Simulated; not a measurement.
**A workflow on InHF2 (SMILES [F][InH][F])**

We compute a series of 82 runs (PBE0/def2-SVP, UPBE0/def2-SVP, PBE/def2-TZVPP, UPBE/def2-TZVPP, B3LYP/def2-TZVPP, UB3LYP/def2-TZVPP, HF/def2-TZVPP, UHF/def2-TZVPP, and more) of F2HIn and its partners. 

Program for the calculation: unnamed code.

### 1 The structure to begin with

InHF2 has 4 atoms, charge 0, and is taken as a singlet. SMILES: `[F][InH][F]`. Geometry: relaxed at PBE0-D4/def2-TZVP. The run starts from this shape.

Bond lengths: F1–In2 1.935 Å, In2–F3 1.935 Å, In2–H4 1.681 Å. Angles: F1–In2–F3 106.8°, F1–In2–H4 126.6°, F3–In2–H4 126.6°.

### 2 A geometry optimisation at PBE0/def2-SVP (core potential, paw set gaussian, start density atoms) (run 1)

The input, input.yaml:

```yaml
crystal:
  periodic: [false, false, false]
  atoms:
    - {symbol: F, position_ang: [-1.694300, -0.668800, 0.241700]}
    - {symbol: In, position_ang: [0.043800, 0.113800, -0.088400]}
    - {symbol: F, position_ang: [1.340800, -1.004700, 0.811200]}
    - {symbol: H, position_ang: [0.365400, 1.499400, -0.984800]}
basis:
  gaussian: {orbitals: def2-SVP}
total_charge: 0
hamiltonian: {xc: pbe0}
relax: {}
```

Started as:

```bash
dft run input.yaml --threads 1 --pin off --max-ram 3480MiB --events-out events.jsonl --progress --plain --runs-dir runs
```

Log:

```text
Warning: RAYON_NUM_THREADS=1 ignored (pool sized by the plan → 1); use --threads N
The last accepted step is kept in runs//last_step.txt (removed where the run ends without a failure and the disk answers)
[... 40 lines left out ...]
Total energy: -10615.11954246 eV, -390.0984479991 hartree
[... 4 lines left out ...]
Dipole moment:     0.135742     0.584946    -0.378404 e Å
```

Wall time 9.6 s (1 thread of Arm Neoverse V1, shared host); peak memory 0.12 GiB.

The path in brief:

```csv
step,energy from the first frame kept (eV),largest force (eV/Å)
1,0.0000,0.3653
2,-0.0063,0.0435
3,-0.0065,0.0138
4,-0.0065,0.0108
```

After the run. Bond lengths: F1–In2 1.949 Å, In2–F3 1.949 Å, In2–H4 1.693 Å. Angles: F1–In2–F3 108.0°, F1–In2–H4 126.0°, F3–In2–H4 126.0°.

### 3 The doublet cation: a geometry optimisation at UPBE0/def2-SVP (core potential, paw set gaussian, start density atoms) (run 2)

The input, run.yaml:

```yaml
crystal:
  periodic: [false, false, false]
  atoms:
    - symbol: F
      position_ang: [-1.694300, -0.668800, 0.241700]
    - symbol: In
      position_ang: [0.043800, 0.113800, -0.088400]
    - symbol: F
      position_ang: [1.340800, -1.004700, 0.811200]
    - symbol: H
      position_ang: [0.365400, 1.499400, -0.984800]
basis:
  gaussian:
    orbitals: def2-SVP
total_charge: 1
magnetization:
  spin_polarized: true
  initial_magnetization: 1
hamiltonian:
  xc: {name: PBE0}
relax: {}
```

Started as:

```bash
dft run run.yaml --threads 1 --pin off --max-ram 3480MiB --events-out events.jsonl --progress --plain --runs-dir runs
```

Log:

```text
Warning: RAYON_NUM_THREADS=1 ignored (pool sized by the plan → 1); use --threads N
[... 1 set-up line as earlier in the session ...]
[... 60 lines left out ...]
Total energy: -10603.52401852 eV, -389.6723203537 hartree
[... 4 lines left out ...]
Dipole moment:     0.086123     0.370259    -0.240530 e Å
```

Run time: 27 s. Hardware: 1 thread of Arm Neoverse V1, shared host; peak memory 0.15 GiB.

Steps, from the record of the run:

```csv
step,energy from the first frame kept (eV),largest force (eV/Å)
1,0.0000,0.7595
2,-0.1246,1.0147
3,-0.2516,1.5988
4,-0.4793,1.2826
5,-0.6220,0.1753
6,-0.6244,0.0610
7,-0.6247,0.0028
```

After the run. Bond lengths: F1–In2 1.889 Å, In2–F3 1.889 Å. Angles: F1–In2–F3 167.3°.

Runs 3 to 38 aren't shown in full; the table further down has their settings and results.

### 4 The H atom: a single-point energy at U-wB97M-V/def2-TZVPP (paw set gaussian, start density atoms) (run 39)

The input, run.yaml:

```yaml
crystal:
  periodic: [false, false, false]
  atoms:
    - {symbol: H, position_ang: [0.365400, 1.499400, -0.984800]}
basis:
  gaussian:
    orbitals: def2-TZVPP
magnetization:
  spin_polarized: true
  initial_magnetization: 1
hamiltonian:
  xc: {name: wB97M-V}
```

Run the same way, it converges to -0.49411 Eh (log not shown).

Runs 40 to 81 aren't shown in full; the table further down has their settings and results.

### 5 InF2: the energy at UCAM-B3LYP/def2-TZVPP (core potential, paw set gaussian, start density atoms) (run 82)

The input, molecule.yaml:

```yaml
crystal:
  periodic: [false, false, false]
  atoms:
    - {symbol: F, position_ang: [-1.819577, -0.616078, 0.192039]}
    - {symbol: In, position_ang: [0.026227, 0.038025, -0.039385]}
    - {symbol: F, position_ang: [1.483649, -0.981646, 0.811846]}
basis:
  gaussian:
    orbitals: def2-TZVPP
magnetization:
  spin_polarized: true
  initial_magnetization: 1
hamiltonian:
  xc: {name: CAM-B3LYP}
```

Started as:

```bash
dft run molecule.yaml --threads 1 --pin off --max-ram 3480MiB --events-out events.jsonl --progress --plain --runs-dir runs
```

Log:

```text
Warning: RAYON_NUM_THREADS=1 ignored (pool sized by the plan → 1); use --threads N
Functional definition: CAM-B3LYP
  name "CAM-B3LYP"
  parameter alpha = 0.19
  parameter beta = 0.46
  parameter omega = 0.33/bohr
  parameter ac = 0.81
  exchange = (1 - alpha - beta)*b88_x + beta*b88_x_sr(omega) + alpha*exact_x + beta*exact_x_lr(omega)
  correlation = (1 - ac)*vwn5_c + ac*lyp_c
777 factors; their error is unknown
173 factors; integrals over basis functions are off by at most 4.9e-5 eV
mean field evaluation 1: about -10603.5202 eV, gradient 4.2e1 eV
mean field evaluation 2: about -10588.5090 eV, gradient 8.4e1 eV
mean field evaluation 4: about -10609.3107 eV, gradient 7.1e-1 eV
mean field evaluation 8: about -10609.3673 eV, gradient 1.3e-1 eV
mean field evaluation 16: about -10609.3674 eV, gradient 4.4e-5 eV
mean field -10609.36738946 eV, -389.8870602751 hartree, gradient 4.2e-5 eV, S^2 0.754325; 0 other end points of the search recorded, 0 dependent functions left out
reference -10609.36749812 eV, -389.8870642682 hartree; 20, 19 occupied and 92, 93 virtual orbitals, 777 factors
Total energy: -10609.36749812 eV, -389.8870642682 hartree
```

Wall time 4.5 s (1 thread of Arm Neoverse V1, shared host); peak memory 0.24 GiB.

### 6 Overview of the runs

```csv
run,level,broken bond,fragment atoms,partner,energy (Eh),wall time
1,"PBE0/def2-SVP (core potential, paw set gaussian, start density atoms)",–,–,base,-390.098448,9.6 s
2,"UPBE0/def2-SVP (core potential, paw set gaussian, start density atoms)",–,–,cation,-389.672320,27 s
3,"UPBE0/def2-SVP (core potential, paw set gaussian, start density atoms)",–,–,anion,-390.141648,38 s
4,"UPBE0/def2-SVP (core potential, paw set gaussian, start density atoms)","(2, 1)","(2, 3, 4)",fragment,-290.381396,9.6 s
5,"UPBE0/def2-SVP (core potential, paw set gaussian, start density atoms)","(4, 2)","(1, 2, 3)",fragment,-389.491280,13 s
6,"PBE/def2-TZVPP (core potential, paw set gaussian, start density atoms)",–,–,base,-390.376005,2.1 s
7,"UPBE/def2-TZVPP (core potential, paw set gaussian, start density atoms)",–,–,cation,-389.956260,3.9 s
8,"UPBE/def2-TZVPP (core potential, paw set gaussian, start density atoms)",–,–,anion,-390.426281,3.9 s
9,"UPBE/def2-TZVPP (core potential, paw set gaussian, start density atoms)","(2, 1)","(2, 3, 4)",fragment,-290.526220,2.2 s
10,"UPBE/def2-TZVPP (paw set gaussian, start density atoms)","(2, 1)",(1),fragment,-99.669123,0.38 s
11,"UPBE/def2-TZVPP (paw set gaussian, start density atoms)","(4, 2)",(4),fragment,-0.499616,0.08 s
12,"UPBE/def2-TZVPP (core potential, paw set gaussian, start density atoms)","(4, 2)","(1, 2, 3)",fragment,-389.771522,2.8 s
13,"B3LYP/def2-TZVPP (core potential, paw set gaussian, start density atoms)",–,–,base,-390.631452,2.8 s
14,"UB3LYP/def2-TZVPP (core potential, paw set gaussian, start density atoms)",–,–,cation,-390.198373,5.7 s
15,"UB3LYP/def2-TZVPP (core potential, paw set gaussian, start density atoms)",–,–,anion,-390.686959,4.8 s
16,"UB3LYP/def2-TZVPP (core potential, paw set gaussian, start density atoms)","(2, 1)","(2, 3, 4)",fragment,-290.689993,2.8 s
17,"UB3LYP/def2-TZVPP (paw set gaussian, start density atoms)","(2, 1)",(1),fragment,-99.770147,0.22 s
18,"UB3LYP/def2-TZVPP (paw set gaussian, start density atoms)","(4, 2)",(4),fragment,-0.502154,0.1 s
19,"UB3LYP/def2-TZVPP (core potential, paw set gaussian, start density atoms)","(4, 2)","(1, 2, 3)",fragment,-390.019841,4.2 s
20,"HF/def2-TZVPP (core potential, paw set gaussian, start density atoms)",–,–,base,-388.808368,1.2 s
21,"UHF/def2-TZVPP (core potential, paw set gaussian, start density atoms)",–,–,cation,-388.411557,5.7 s
22,"UHF/def2-TZVPP (core potential, paw set gaussian, start density atoms)",–,–,anion,-388.846184,2.2 s
23,"UHF/def2-TZVPP (core potential, paw set gaussian, start density atoms)","(2, 1)","(2, 3, 4)",fragment,-289.279305,1.1 s
24,"UHF/def2-TZVPP (paw set gaussian, start density atoms)","(2, 1)",(1),fragment,-99.411798,0.1 s
25,"UHF/def2-TZVPP (paw set gaussian, start density atoms)","(4, 2)",(4),fragment,-0.499810,0.04 s
26,"UHF/def2-TZVPP (core potential, paw set gaussian, start density atoms)","(4, 2)","(1, 2, 3)",fragment,-388.223307,1.7 s
27,"MP2/def2-TZVPP (core potential, paw set gaussian, start density atoms)",–,–,base,-389.597008,2.4 s
28,"UMP2/def2-TZVPP (core potential, paw set gaussian, start density atoms)",–,–,cation,-389.169181,6.3 s
29,"UMP2/def2-TZVPP (core potential, paw set gaussian, start density atoms)",–,–,anion,-389.641728,3.9 s
30,"UMP2/def2-TZVPP (core potential, paw set gaussian, start density atoms)","(2, 1)","(2, 3, 4)",fragment,-289.799190,1.9 s
31,"UMP2/def2-TZVPP (paw set gaussian, start density atoms)","(2, 1)",(1),fragment,-99.609588,0.14 s
32,"UHF/def2-TZVPP (paw set gaussian, start density atoms)","(4, 2)",(4),fragment,-0.499810,0.04 s
33,"UMP2/def2-TZVPP (core potential, paw set gaussian, start density atoms)","(4, 2)","(1, 2, 3)",fragment,-388.986164,2.8 s
34,"wB97M-V/def2-TZVPP (core potential, paw set gaussian, start density atoms)",–,–,base,-390.460315,9.9 s
35,"U-wB97M-V/def2-TZVPP (core potential, paw set gaussian, start density atoms)",–,–,cation,-390.025921,20 s
36,"U-wB97M-V/def2-TZVPP (core potential, paw set gaussian, start density atoms)",–,–,anion,-390.508938,20 s
37,"U-wB97M-V/def2-TZVPP (core potential, paw set gaussian, start density atoms)","(2, 1)","(2, 3, 4)",fragment,-290.535241,11 s
38,"U-wB97M-V/def2-TZVPP (paw set gaussian, start density atoms)","(2, 1)",(1),fragment,-99.745271,0.62 s
39,"U-wB97M-V/def2-TZVPP (paw set gaussian, start density atoms)","(4, 2)",(4),fragment,-0.494111,0.24 s
40,"U-wB97M-V/def2-TZVPP (core potential, paw set gaussian, start density atoms)","(4, 2)","(1, 2, 3)",fragment,-389.850727,16 s
41,"r2SCAN/def2-TZVPP (core potential, paw set gaussian, start density atoms)",–,–,base,-390.552445,4.2 s
42,"U-r2SCAN/def2-TZVPP (core potential, paw set gaussian, start density atoms)",–,–,cation,-390.127830,7.8 s
43,"U-r2SCAN/def2-TZVPP (core potential, paw set gaussian, start density atoms)",–,–,anion,-390.606114,8.7 s
44,"U-r2SCAN/def2-TZVPP (core potential, paw set gaussian, start density atoms)","(2, 1)","(2, 3, 4)",fragment,-290.649463,5.4 s
45,"U-r2SCAN/def2-TZVPP (paw set gaussian, start density atoms)","(2, 1)",(1),fragment,-99.727635,0.58 s
46,"U-r2SCAN/def2-TZVPP (paw set gaussian, start density atoms)","(4, 2)",(4),fragment,-0.499927,0.34 s
47,"U-r2SCAN/def2-TZVPP (core potential, paw set gaussian, start density atoms)","(4, 2)","(1, 2, 3)",fragment,-389.943611,7.8 s
48,"PBE0-D4/def2-TZVPP (core potential, paw set gaussian, start density atoms)",–,–,base,-390.369784,2.7 s
49,"UPBE0-D4/def2-TZVPP (core potential, paw set gaussian, start density atoms)",–,–,cation,-389.942992,4.8 s
50,"UPBE0-D4/def2-TZVPP (core potential, paw set gaussian, start density atoms)",–,–,anion,-390.421038,4.8 s
51,"UPBE0-D4/def2-TZVPP (core potential, paw set gaussian, start density atoms)","(2, 1)","(2, 3, 4)",fragment,-290.520966,2.6 s
52,"UPBE0-D4/def2-TZVPP (paw set gaussian, start density atoms)","(2, 1)",(1),fragment,-99.676173,0.22 s
53,"UPBE0-D4/def2-TZVPP (paw set gaussian, start density atoms)","(4, 2)",(4),fragment,-0.501036,0.08 s
54,"UPBE0-D4/def2-TZVPP (core potential, paw set gaussian, start density atoms)","(4, 2)","(1, 2, 3)",fragment,-389.760112,3.9 s
55,"SVWN5/def2-TZVPP (core potential, paw set gaussian, start density atoms)",–,–,base,-388.979413,1.3 s
56,"USVWN5/def2-TZVPP (core potential, paw set gaussian, start density atoms)",–,–,cation,-388.547191,1.8 s
57,"USVWN5/def2-TZVPP (core potential, paw set gaussian, start density atoms)",–,–,anion,-389.031441,2 s
58,"USVWN5/def2-TZVPP (core potential, paw set gaussian, start density atoms)","(2, 1)","(2, 3, 4)",fragment,-289.662601,1.2 s
59,"USVWN5/def2-TZVPP (paw set gaussian, start density atoms)","(2, 1)",(1),fragment,-99.107405,0.2 s
60,"USVWN5/def2-TZVPP (paw set gaussian, start density atoms)","(4, 2)",(4),fragment,-0.478344,0.08 s
61,"USVWN5/def2-TZVPP (core potential, paw set gaussian, start density atoms)","(4, 2)","(1, 2, 3)",fragment,-388.379488,1.5 s
62,"B2PLYP/def2-TZVPP (core potential, paw set gaussian, start density atoms)",–,–,base,-390.245254,5.1 s
63,"UB2PLYP/def2-TZVPP (core potential, paw set gaussian, start density atoms)",–,–,cation,-389.815750,9.3 s
64,"UB2PLYP/def2-TZVPP (core potential, paw set gaussian, start density atoms)",–,–,anion,-390.294410,8.4 s
65,"UB2PLYP/def2-TZVPP (core potential, paw set gaussian, start density atoms)","(2, 1)","(2, 3, 4)",fragment,-290.350685,4.5 s
66,"UB2PLYP/def2-TZVPP (paw set gaussian, start density atoms)","(2, 1)",(1),fragment,-99.718571,0.28 s
67,"UB2PLYP/def2-TZVPP (paw set gaussian, start density atoms)","(4, 2)",(4),fragment,-0.498613,0.1 s
68,"UB2PLYP/def2-TZVPP (core potential, paw set gaussian, start density atoms)","(4, 2)","(1, 2, 3)",fragment,-389.635648,6.3 s
69,"RPA@PBE/def2-TZVPP (core potential, paw set gaussian, start density atoms)",–,–,base,-389.907800,6 s
70,"RPA@PBE/def2-TZVPP (core potential, paw set gaussian, start density atoms)",–,–,cation,-389.470439,8.4 s
71,"RPA@PBE/def2-TZVPP (core potential, paw set gaussian, start density atoms)",–,–,anion,-389.963118,7.5 s
72,"RPA@PBE/def2-TZVPP (core potential, paw set gaussian, start density atoms)","(2, 1)","(2, 3, 4)",fragment,-290.011647,5.1 s
73,"RPA@PBE/def2-TZVPP (paw set gaussian, start density atoms)","(2, 1)",(1),fragment,-99.736200,0.62 s
74,"RPA@PBE/def2-TZVPP (paw set gaussian, start density atoms)","(4, 2)",(4),fragment,-0.517613,0.1 s
75,"RPA@PBE/def2-TZVPP (core potential, paw set gaussian, start density atoms)","(4, 2)","(1, 2, 3)",fragment,-389.278410,6.6 s
76,"CAM-B3LYP/def2-TZVPP (core potential, paw set gaussian, start density atoms)",–,–,base,-390.499288,2.9 s
77,"UCAM-B3LYP/def2-TZVPP (core potential, paw set gaussian, start density atoms)",–,–,cation,-390.062391,5.7 s
78,"UCAM-B3LYP/def2-TZVPP (core potential, paw set gaussian, start density atoms)",–,–,anion,-390.553681,5.4 s
79,"UCAM-B3LYP/def2-TZVPP (core potential, paw set gaussian, start density atoms)","(2, 1)","(2, 3, 4)",fragment,-290.574870,3.3 s
80,"UCAM-B3LYP/def2-TZVPP (paw set gaussian, start density atoms)","(2, 1)",(1),fragment,-99.746850,0.28 s
81,"UCAM-B3LYP/def2-TZVPP (paw set gaussian, start density atoms)","(4, 2)",(4),fragment,-0.498811,0.14 s
82,"UCAM-B3LYP/def2-TZVPP (core potential, paw set gaussian, start density atoms)","(4, 2)","(1, 2, 3)",fragment,-389.887064,4.5 s
```

### 7 Outcome

| quantity | value |
| --- | --- |
| InF2, run 82: total energy | -389.88706 Eh |
| InF2, run 82: ⟨S²⟩ | 0.754 |
| adiabatic electron affinity (to the doublet anion, no zero-point term), PBE0/def2-SVP | 1.176 eV |
| adiabatic electron affinity (to the doublet anion, shapes relaxed at PBE0/def2-SVP, no zero-point term), PBE/def2-TZVPP | 1.368 eV |
| adiabatic electron affinity (to the doublet anion, shapes relaxed at PBE0/def2-SVP, no zero-point term), CAM-B3LYP/def2-TZVPP | 1.480 eV |
| dissociation energy of the In2–F1 bond into doublet InHF and doublet F (shapes relaxed at PBE0/def2-SVP, no zero-point term), MP2/def2-TZVPP | 5.122 eV |
| dissociation energy of the In2–F1 bond into doublet InHF and doublet F (shapes relaxed at PBE0/def2-SVP, no zero-point term), B2PLYP/def2-TZVPP | 4.789 eV |
| dissociation energy of the H4–In2 bond into doublet H and doublet InF2 (shapes relaxed at PBE0/def2-SVP, no zero-point term), RPA@PBE/def2-TZVPP | 3.042 eV |
| adiabatic ionisation energy (to the doublet cation, shapes relaxed at PBE0/def2-SVP, no zero-point term), MP2/def2-TZVPP | 11.642 eV |
| adiabatic ionisation energy (to the doublet cation, shapes relaxed at PBE0/def2-SVP, no zero-point term), RPA@PBE/def2-TZVPP | 11.901 eV |

**Reading.** At PBE0/def2-SVP: the adiabatic electron affinity (to the doublet anion, no zero-point term) is 1.18 eV (113 kJ/mol). At PBE/def2-TZVPP: the adiabatic electron affinity (to the doublet anion, shapes relaxed at PBE0/def2-SVP, no zero-point term) is 1.37 eV (132 kJ/mol). At CAM-B3LYP/def2-TZVPP: the adiabatic electron affinity (to the doublet anion, shapes relaxed at PBE0/def2-SVP, no zero-point term) is 1.48 eV (143 kJ/mol). At MP2/def2-TZVPP: the dissociation energy of the In2–F1 bond into doublet InHF and doublet F (shapes relaxed at PBE0/def2-SVP, no zero-point term) is 5.12 eV (118 kcal/mol). At B2PLYP/def2-TZVPP: the dissociation energy of the In2–F1 bond into doublet InHF and doublet F (shapes relaxed at PBE0/def2-SVP, no zero-point term) is 4.79 eV (110 kcal/mol). At RPA@PBE/def2-TZVPP: the dissociation energy of the H4–In2 bond into doublet H and doublet InF2 (shapes relaxed at PBE0/def2-SVP, no zero-point term) is 3.04 eV (70 kcal/mol). Totals of different functionals can't be ranked against each other. All runs together took 6.6 min, the longest 38 s.
